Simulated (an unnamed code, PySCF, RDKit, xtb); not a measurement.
# [C2H9GeO2]+: from the formula to a structure, part 2 of 2

Task: start from the formula [C2H9GeO2]+ (charge +1), draw up candidate structures, narrow them down in stages, and characterise the one that lies lowest at 400 K.

xtb, the unnamed code and PySCF; isolated molecules. The steps go on from the part before.

### 11 c371b at CCSD(T)/def2-SVP

File input.yaml:

```yaml
crystal:
  periodic: [false, false, false]
  atoms:
    - {symbol: C, position_ang: [-0.159203, -0.178582, -0.166405]}
    - {symbol: C, position_ang: [0.710093, -1.303207, 0.384915]}
    - {symbol: Ge, position_ang: [1.931015, -0.760912, 1.756571]}
    - {symbol: O, position_ang: [2.421092, -2.082822, 2.772780]}
    - {symbol: O, position_ang: [0.646841, 0.068175, 3.105484]}
    - {symbol: H, position_ang: [-0.803689, 0.260839, 0.608782]}
    - {symbol: H, position_ang: [-0.817914, -0.572332, -0.953442]}
    - {symbol: H, position_ang: [0.437924, 0.627626, -0.618411]}
    - {symbol: H, position_ang: [0.118935, -2.126715, 0.818405]}
    - {symbol: H, position_ang: [1.339495, -1.757501, -0.400165]}
    - {symbol: H, position_ang: [2.906554, 0.414788, 1.675489]}
    - {symbol: H, position_ang: [3.248128, -2.005523, 3.266358]}
    - {symbol: H, position_ang: [0.672127, 0.992726, 3.398939]}
    - {symbol: H, position_ang: [0.376734, -0.495193, 3.850320]}
basis:
  gaussian:
    orbitals: def2-SVP
total_charge: 1
correlation:
  method: ccsd_t
  frozen_orbitals: {H: 0, O: 1, C: 1, Ge: 9}
```

Run with:

```sh
dft run input.yaml --threads 2 --pin off --max-ram 4350MiB --events-out events.jsonl --progress --plain --runs-dir runs
```

What it wrote, cut to the lines that bear on the results:

```text
Warning: RAYON_NUM_THREADS=2 ignored (pool sized by the plan → 2); use --threads N
Functional definition: HF
  name "HF"
[...]
1332 factors; integrals over basis functions are off by at most 1.3e-3 eV
[...]
mean field -62734.14084210 eV, -2305.4371532194 hartree, gradient 7.7e-6 eV, S^2 0.000000; 0 other end points of the search recorded, 0 dependent functions left out
13 core orbitals not correlated: weight in the atoms' cores, before any rotation towards them, 1.000 or more for the frozen orbitals, at most 0.000 for the correlated occupied ones
reference -62734.14084210 eV, -2305.4371532194 hartree; 21, 21 occupied and 99, 99 virtual orbitals, 1332 factors
second order -24.40611419 eV of doubles, -0.00000000 eV of singles
cycle   1  -24.75645936 eV  change   -3.5e-1 eV  update   1.1e-1
[...]
cycle   9  -25.50821637 eV  change   -1.7e-6 eV  update   2.3e-5
perturbative correction -0.64557628 eV, -0.0237244906 hartree
Total energy: -62760.29463475 eV, -2306.3982873714 hartree
```

Wall time 59 s (2 threads of Intel Xeon at 2.50GHz (Skylake/Cascade Lake), shared host); peak memory 0.97 GiB.

### 12 Free energies and the winner

Energies in kcal/mol from c669a; G adds the thermal terms to the CCSD(T)/def2-SVP + MP2/def2-TZVPP - MP2/def2-SVP energy.

```csv
label,SMILES,spin,PBE0-D3(BJ)/def2-SVP,HF/def2-SVP,MP2/def2-SVP,CCSD(T)/def2-SVP + MP2/def2-TZVPP - MP2/def2-SVP,G,share at equilibrium,T1
c669a,[CH3][Ge]([CH3])([OH])[OH2+],singlet,0.0,0.0,0.0,0.0,0.0,100.0 %,0.010
c371b,C[CH2][Ge@H]([OH])[OH2+],singlet,14.5,13.8,14.0,16.3,16.1,< 0.1 %,0.010
c371a,C[CH2][Ge@H]([OH])[OH2+],singlet,15.1,14.3,14.5,16.6,16.8,< 0.1 %,0.010
```

Lowest found: c669a, `[CH3][Ge]([CH3])([OH])[OH2+]`, a singlet of point group C1. Bond lengths: C1–Ge3 1.909 Å, C2–Ge3 1.913 Å, Ge3–O4 1.746 Å, Ge3–O5 2.041 Å, C1–H6 1.099 Å, C1–H7 1.099 Å, C1–H8 1.101 Å, C2–H9 1.100 Å, C2–H10 1.099 Å, C2–H11 1.101 Å, O4–H12 0.966 Å, O5–H13 0.973 Å, O5–H14 0.970 Å. Some angles: C1–Ge3–C2 125.7°, C1–Ge3–O4 110.7°, C1–Ge3–O5 101.5°, C2–Ge3–O4 117.6°, C2–Ge3–O5 101.5°, O4–Ge3–O5 90.5°, Ge3–C1–H6 109.8°, Ge3–C1–H7 111.5°, Ge3–C1–H8 108.4°, Ge3–C2–H9 110.1°.

```xyz
14

C    -1.4624   -1.8789    2.9060
C    -1.4715    1.2765    1.6387
Ge   -1.4526   -0.6286    1.4639
O    -2.2022   -1.3185    0.0454
O     0.3978   -0.9455    0.6631
H    -1.3800   -2.9013    2.5116
H    -0.6521   -1.6761    3.6209
H    -2.4212   -1.7864    3.4394
H    -0.7289    1.5948    2.3847
H    -1.2512    1.7551    0.6744
H    -2.4672    1.5962    1.9826
H    -2.6339   -0.7213   -0.5787
H     0.3469   -1.4730   -0.1530
H     1.1893   -1.2075    1.1591
```

### 13 Density, orbitals and dipole (PBE0/def2-SVPD)

File input.yaml:

```yaml
crystal:
  periodic: [false, false, false]
  atoms:
    - {symbol: C, position_ang: [-1.462397, -1.878858, 2.906022]}
    - {symbol: C, position_ang: [-1.471489, 1.276479, 1.638710]}
    - {symbol: Ge, position_ang: [-1.452641, -0.628556, 1.463930]}
    - {symbol: O, position_ang: [-2.202227, -1.318518, 0.045446]}
    - {symbol: O, position_ang: [0.397754, -0.945548, 0.663114]}
    - {symbol: H, position_ang: [-1.380041, -2.901300, 2.511626]}
    - {symbol: H, position_ang: [-0.652078, -1.676104, 3.620863]}
    - {symbol: H, position_ang: [-2.421173, -1.786402, 3.439373]}
    - {symbol: H, position_ang: [-0.728857, 1.594840, 2.384685]}
    - {symbol: H, position_ang: [-1.251207, 1.755100, 0.674381]}
    - {symbol: H, position_ang: [-2.467183, 1.596228, 1.982644]}
    - {symbol: H, position_ang: [-2.633899, -0.721286, -0.578713]}
    - {symbol: H, position_ang: [0.346869, -1.472975, -0.152950]}
    - {symbol: H, position_ang: [1.189301, -1.207528, 1.159103]}
basis:
  gaussian: {orbitals: def2-SVPD}
total_charge: 1
hamiltonian: {xc: pbe0}
output: {forces: true, orbitals: {seedname: orbitals}}
```

Run with:

```sh
dft run input.yaml --threads 2 --pin off --max-ram 4350MiB --events-out events.jsonl --progress --plain --runs-dir runs
```

What it wrote, cut to the lines that bear on the results:

```text
Warning: RAYON_NUM_THREADS=2 ignored (pool sized by the plan → 2); use --threads N
Functional definition: PBE0
  name "PBE0"
[...]
1728 factors; their error is unknown
[...]
mean field -62802.58906582 eV, -2307.9525790449 hartree, gradient 2.2e-5 eV, S^2 0.000000; 0 other end points of the search recorded, 0 dependent functions left out
[...]
reference -62802.58910696 eV, -2307.9525805569 hartree; 34, 34 occupied and 162, 162 virtual orbitals, 1728 factors
[...]
Atom 9 at    -1.251207     1.755100     0.674381 Å, force    -0.009755    -0.009011     0.029539 eV/Å
Atom 10 at    -2.467183     1.596228     1.982644 Å, force     0.028620    -0.001255    -0.011584 eV/Å
Atom 11 at    -2.633899    -0.721286    -0.578713 Å, force     0.043505    -0.086180     0.031052 eV/Å
Atom 12 at     0.346869    -1.472975    -0.152950 Å, force    -0.001868     0.078608     0.083292 eV/Å
Atom 13 at     1.189301    -1.207528     1.159103 Å, force    -0.090795     0.065000    -0.045114 eV/Å
Dipole moment:     0.628911     0.070856    -0.024769 e Å
```

Run time: 18 s. Hardware: 2 threads of Intel Xeon at 2.50GHz (Skylake/Cascade Lake), shared host; peak memory 0.65 GiB.

### 14 Frequencies after a tight-binding relaxation (GFN2-xTB)

File start.xyz:

```xyz
14
c669a
C     -1.462397    -1.878858     2.906022
C     -1.471489     1.276479     1.638710
Ge    -1.452641    -0.628556     1.463930
O     -2.202227    -1.318518     0.045446
O      0.397754    -0.945548     0.663114
H     -1.380041    -2.901300     2.511626
H     -0.652078    -1.676104     3.620863
H     -2.421173    -1.786402     3.439373
H     -0.728857     1.594840     2.384685
H     -1.251207     1.755100     0.674381
H     -2.467183     1.596228     1.982644
H     -2.633899    -0.721286    -0.578713
H      0.346869    -1.472975    -0.152950
H      1.189301    -1.207528     1.159103
```

Run with:

```sh
xtb start.xyz --gfn 2 --ohess tight --chrg 1
```

What it wrote, cut to the lines that bear on the results:

```text
[...]
         ::                     SUMMARY                     ::
         :::::::::::::::::::::::::::::::::::::::::::::::::::::
         :: total energy             -18.539971141750 Eh    ::
         :: gradient norm              0.000094204323 Eh/a0 ::
         :: HOMO-LUMO gap              5.874572037301 eV    ::
         ::.................................................::
         :: SCC energy               -18.711618896189 Eh    ::
         :: -> isotropic ES            0.100727844045 Eh    ::
         :: -> anisotropic ES         -0.008058318848 Eh    ::
         :: -> anisotropic XC          0.005798742774 Eh    ::
         :: -> dispersion             -0.006364559577 Eh    ::
         :: repulsion energy           0.171647754439 Eh    ::
         :: add. restraining           0.000000000000 Eh    ::
         :: total charge               1.000000000000 e     ::
         :::::::::::::::::::::::::::::::::::::::::::::::::::::
[...]
          | TOTAL ENERGY              -18.539971141783 Eh   |
          | TOTAL ENTHALPY            -18.423061639907 Eh   |
          | TOTAL FREE ENERGY         -18.470449181463 Eh   |
          | GRADIENT NORM               0.000094301009 Eh/α |
[...]
```

### 15 Electronic excitations (TD-B3LYP/def2-SVPD)

An in-house driver calls PySCF's response routines at TD-B3LYP/def2-SVPD; it has no typed input.

What it wrote:

```text
coarse grid: 50384 points
cycle   1  E = -2308.3279425739  dE = -3.361e-02  |g| = 1.035e+00  |ddm| = 4.631e+00
cycle   2  E = -2307.9370811975  dE =  3.909e-01  |g| = 1.765e+00  |ddm| = 3.120e+00
cycle   3  E = -2308.5037478784  dE = -5.667e-01  |g| = 2.761e-01  |ddm| = 2.099e+00
cycle   4  E = -2308.5193030407  dE = -1.556e-02  |g| = 6.226e-02  |ddm| = 3.429e-01
cycle   5  E = -2308.5199157178  dE = -6.127e-04  |g| = 1.876e-02  |ddm| = 6.200e-02
cycle   6  E = -2308.5199851184  dE = -6.940e-05  |g| = 5.754e-03  |ddm| = 2.148e-02
cycle   7  E = -2308.5199912860  dE = -6.168e-06  |g| = 7.892e-04  |ddm| = 6.289e-03
final grid: 106224 points
cycle   8  E = -2308.5199651479  dE = -1.586e-08  |g| = 1.157e-03  |ddm| = 7.132e-03
cycle   9  E = -2308.5199646687  dE =  4.793e-07  |g| = 1.966e-03  |ddm| = 3.231e-03
cycle  10  E = -2308.5199653785  dE = -7.098e-07  |g| = 2.057e-04  |ddm| = 2.002e-03
cycle  11  E = -2308.5199653847  dE = -6.266e-09  |g| = 2.737e-05  |ddm| = 2.190e-04
cycle  12  E = -2308.5199653849  dE = -1.346e-10  |g| = 8.678e-06  |ddm| = 3.478e-05
converged SCF energy = -2308.5199653849

Static polarisability (au): isotropic 59.089, principal 53.842 58.458 64.967

Singlet excitations
state   eV       nm        f      main configurations
  1   7.0451    176.0   0.00673   H->L 0.89, H->L+1 0.09
  2   7.6175    162.8   0.06678   H->L+1 0.85
  3   7.7289    160.4   0.04604   H-1->L 0.93
  4   8.1101    152.9   0.02256   H-2->L 0.53, H-1->L+1 0.39
  5   8.1758    151.6   0.03576   H-1->L+1 0.45, H-2->L 0.39, H-2->L+1 0.11
  6   8.7436    141.8   0.08432   H-2->L+1 0.75, H->L+2 0.09
  7   8.7951    141.0   0.00528   H->L+2 0.84, H-2->L+1 0.10
  8   9.1139    136.0   0.06504   H->L+3 0.58, H-3->L 0.24, H-1->L+2 0.10

Triplet excitations (Tamm-Dancoff, eV): 6.7406 7.1462 7.2319
```

The roots found:

```csv
excited state,energy (eV),strength
1,7.045,0.0067
2,7.617,0.0668
3,7.729,0.0460
4,8.110,0.0226
5,8.176,0.0358
6,8.744,0.0843
7,8.795,0.0053
8,9.114,0.0650
```

### 16 NMR shieldings (GIAO PBE0/pcSseg-1)

An in-house driver calls PySCF's response routines at GIAO PBE0/pcSseg-1; it has no typed input.

What it wrote:

```text
coarse grid: 50384 points
cycle   1  E = -2307.9248618037  dE = -9.181e-02  |g| = 1.254e+00  |ddm| = 3.260e+00
cycle   2  E = -2307.6549033962  dE =  2.700e-01  |g| = 1.740e+00  |ddm| = 1.764e+00
cycle   3  E = -2308.1032010312  dE = -4.483e-01  |g| = 2.882e-01  |ddm| = 1.257e+00
cycle   4  E = -2308.1178721416  dE = -1.467e-02  |g| = 8.648e-02  |ddm| = 2.255e-01
cycle   5  E = -2308.1189753254  dE = -1.103e-03  |g| = 1.318e-02  |ddm| = 5.215e-02
cycle   6  E = -2308.1190003786  dE = -2.505e-05  |g| = 6.267e-03  |ddm| = 1.093e-02
cycle   7  E = -2308.1190073017  dE = -6.923e-06  |g| = 8.423e-04  |ddm| = 4.176e-03
final grid: 106224 points
cycle   8  E = -2308.1190095953  dE = -1.284e-08  |g| = 1.014e-03  |ddm| = 1.893e-03
cycle   9  E = -2308.1190094184  dE =  1.769e-07  |g| = 1.446e-03  |ddm| = 1.655e-03
cycle  10  E = -2308.1190097660  dE = -3.476e-07  |g| = 1.396e-04  |ddm| = 9.479e-04
cycle  11  E = -2308.1190097695  dE = -3.437e-09  |g| = 3.085e-05  |ddm| = 1.119e-04
cycle  12  E = -2308.1190097696  dE = -1.232e-10  |g| = 5.622e-06  |ddm| = 1.906e-05
converged SCF energy = -2308.1190097696

GIAO shielding tensors (ppm)
atom      isotropic    diamagn.    paramagn.     s11        s22        s33       span
  0 C      180.287     253.629     -73.342    166.613    177.263    196.984     30.371
  1 C      179.246     255.890     -76.644    165.850    175.053    196.836     30.986
  2 Ge    1072.500    2756.935   -1684.435    866.091   1009.490   1341.919    475.828
  3 O      244.026     394.239    -150.213    156.932    274.605    300.540    143.608
  4 O      280.205     394.050    -113.845    217.746    305.602    317.266     99.520
  5 H       29.631      27.412       2.219     24.426     26.733     37.734     13.308
  6 H       29.991      28.168       1.823     25.101     27.027     37.843     12.742
  7 H       29.705      23.379       6.325     24.556     26.336     38.222     13.667
  8 H       29.681      29.654       0.027     24.702     26.823     37.519     12.817
  9 H       29.748      33.107      -3.359     24.625     26.804     37.816     13.191
 10 H       29.780      25.827       3.953     24.808     26.379     38.152     13.344
 11 H       27.340      32.556      -5.215     19.613     21.854     40.554     20.941
 12 H       27.345      32.716      -5.371     18.781     23.085     40.169     21.388
 13 H       27.225      32.330      -5.104     18.518     21.394     41.764     23.246
```

Isotropic shieldings, averaged over atoms that the bond graph makes equivalent (absolute, not shifts):

```csv
atoms,shielding (ppm)
"C1, C2",179.8
Ge3,1072.5
O4,244.0
O5,280.2
"H6, H7, H8, H9, H10, H11",29.76
H12,27.34
"H13, H14",27.29
```

### 17 One electron fewer at the same geometry (PBE0/def2-SVPD)

input.yaml, as its differences from that of step 13:

```diff
@@ -18,5 +18,9 @@
 basis:
-  gaussian: {orbitals: def2-SVPD}
-total_charge: 1
-hamiltonian: {xc: pbe0}
-output: {forces: true, orbitals: {seedname: orbitals}}
+  gaussian:
+    orbitals: def2-SVPD
+total_charge: 2
+magnetization:
+  spin_polarized: true
+  initial_magnetization: 1
+hamiltonian:
+  xc: pbe0
```

Run with:

```sh
dft run input.yaml --threads 2 --pin off --max-ram 4350MiB --events-out events.jsonl --progress --plain --runs-dir runs
```

What it wrote, cut to the lines that bear on the results:

```text
Warning: RAYON_NUM_THREADS=2 ignored (pool sized by the plan → 2); use --threads N
Functional definition: PBE0
  name "PBE0"
[...]
1728 factors; their error is unknown
[...]
mean field -62786.88403910 eV, -2307.3754299582 hartree, gradient 1.9e-5 eV, S^2 0.758917; 2 other end points of the search recorded, 0 dependent functions left out
reference -62786.88408293 eV, -2307.3754315689 hartree; 34, 33 occupied and 162, 163 virtual orbitals, 1728 factors
Total energy: -62786.88408293 eV, -2307.3754315689 hartree
```

Run time: 35 s. Hardware: 2 threads of Intel Xeon at 2.50GHz (Skylake/Cascade Lake), shared host; peak memory 0.85 GiB.

Difference from the parent: 15.71 eV.

### 18 One electron more at the same geometry (PBE0/def2-SVPD)

input.yaml, as its differences from that of step 17:

```diff
@@ -20,3 +20,2 @@
     orbitals: def2-SVPD
-total_charge: 2
 magnetization:
@@ -26 +25,3 @@
   xc: pbe0
+scf:
+  lower_state_search: "off"
```

Run with:

```sh
dft run input.yaml --threads 2 --pin off --max-ram 4350MiB --events-out events.jsonl --progress --plain --runs-dir runs
```

What it wrote, cut to the lines that bear on the results:

```text
Warning: RAYON_NUM_THREADS=2 ignored (pool sized by the plan → 2); use --threads N
Functional definition: PBE0
  name "PBE0"
[...]
1728 factors; their error is unknown
[...]
mean field -62806.10227612 eV, -2308.0816871424 hartree, gradient 3.4e-6 eV, S^2 0.750865; 0 other end points of the search recorded, 0 dependent functions left out
reference -62806.10232653 eV, -2308.0816889949 hartree; 35, 34 occupied and 161, 162 virtual orbitals, 1728 factors
Total energy: -62806.10232653 eV, -2308.0816889949 hartree
Checks for a lower state left out: stability, starts, cluster_reference, orbital_swaps, neighbouring_geometries, increment
```

Run time: 21 s. Hardware: 2 threads of Intel Xeon at 2.50GHz (Skylake/Cascade Lake), shared host; peak memory 0.75 GiB.

Parent less the species with the added electron: 3.51 eV.

### 19 The triplet at the same geometry (PBE0/def2-SVPD)

input.yaml, as its differences from that of step 18:

```diff
@@ -20,8 +20,7 @@
     orbitals: def2-SVPD
+hamiltonian:
+  xc: pbe0
 magnetization:
   spin_polarized: true
-  initial_magnetization: 1
-hamiltonian:
-  xc: pbe0
-scf:
-  lower_state_search: "off"
+  initial_magnetization: 2
+total_charge: 1
```

Run with:

```sh
dft run input.yaml --threads 2 --pin off --max-ram 4350MiB --events-out events.jsonl --progress --plain --runs-dir runs
```

What it wrote, cut to the lines that bear on the results:

```text
Warning: RAYON_NUM_THREADS=2 ignored (pool sized by the plan → 2); use --threads N
Functional definition: PBE0
  name "PBE0"
[...]
1728 factors; their error is unknown
[...]
mean field -62795.56391298 eV, -2307.6944094400 hartree, gradient 3.5e-5 eV, S^2 2.005486; 5 other end points of the search recorded, 0 dependent functions left out
reference -62795.56395600 eV, -2307.6944110211 hartree; 35, 33 occupied and 161, 163 virtual orbitals, 1728 factors
Total energy: -62795.56395600 eV, -2307.6944110211 hartree
```

Wall time 53 s (2 threads of Intel Xeon at 2.50GHz (Skylake/Cascade Lake), shared host); peak memory 0.87 GiB.

It lies 7.03 eV above the singlet.

### 20 Summary of results

What follows sums up all 2 parts.

| quantity | value |
| --- | --- |
| lowest structure found | [CH3][Ge]([CH3])([OH])[OH2+], singlet, C1 |
| next finalist | C[CH2][Ge@H]([OH])[OH2+], singlet, 16.1 kcal/mol higher in G |
| share at equilibrium, among the finalists | 100.0 % |
| funnel | 97 starts, 88 minima at GFN2-xTB, 19 screening runs, 5 relaxed, 3 ranked |
| harmonic wavenumbers, lowest and highest (PBE0-D3(BJ)/def2-SVP) | 96 and 3883 cm⁻¹ |
| rotational constants, same geometry | 0.1056, 0.1002, 0.09148 cm⁻¹ |
| HOMO energy (PBE0/def2-SVPD) | -13.67 eV |
| LUMO energy (PBE0/def2-SVPD) | -5.04 eV |
| HOMO–LUMO gap (PBE0/def2-SVPD) | 8.63 eV |
| lowest excitation (TD-B3LYP/def2-SVPD) | 7.05 eV (f = 0.007) |
| strongest of the states computed, same level | 8.74 eV (f = 0.084) |
| lowest triplet excitation, same level, Tamm-Dancoff | 6.74 eV |
| vertical ionisation energy | 15.71 eV |
| vertical recombination energy (electron added) | 3.51 eV |
| vertical triplet less singlet | +7.03 eV |

The lowest structure found is `[CH3][Ge]([CH3])([OH])[OH2+]`. The margin of 16.1 kcal/mol over the next finalist is beyond the usual error of the last level; it says nothing of structures that weren't ranked. PBE0-D3(BJ)/def2-SVP, HF/def2-SVP and MP2/def2-SVP already put its bonding pattern lowest among the structures in one piece. 35 minima inside the window were never screened. Lowest found is not proven lowest: the search is finite, and each finalist counts with one conformer. Patterns outside the rules of the enumeration were met only by chance.
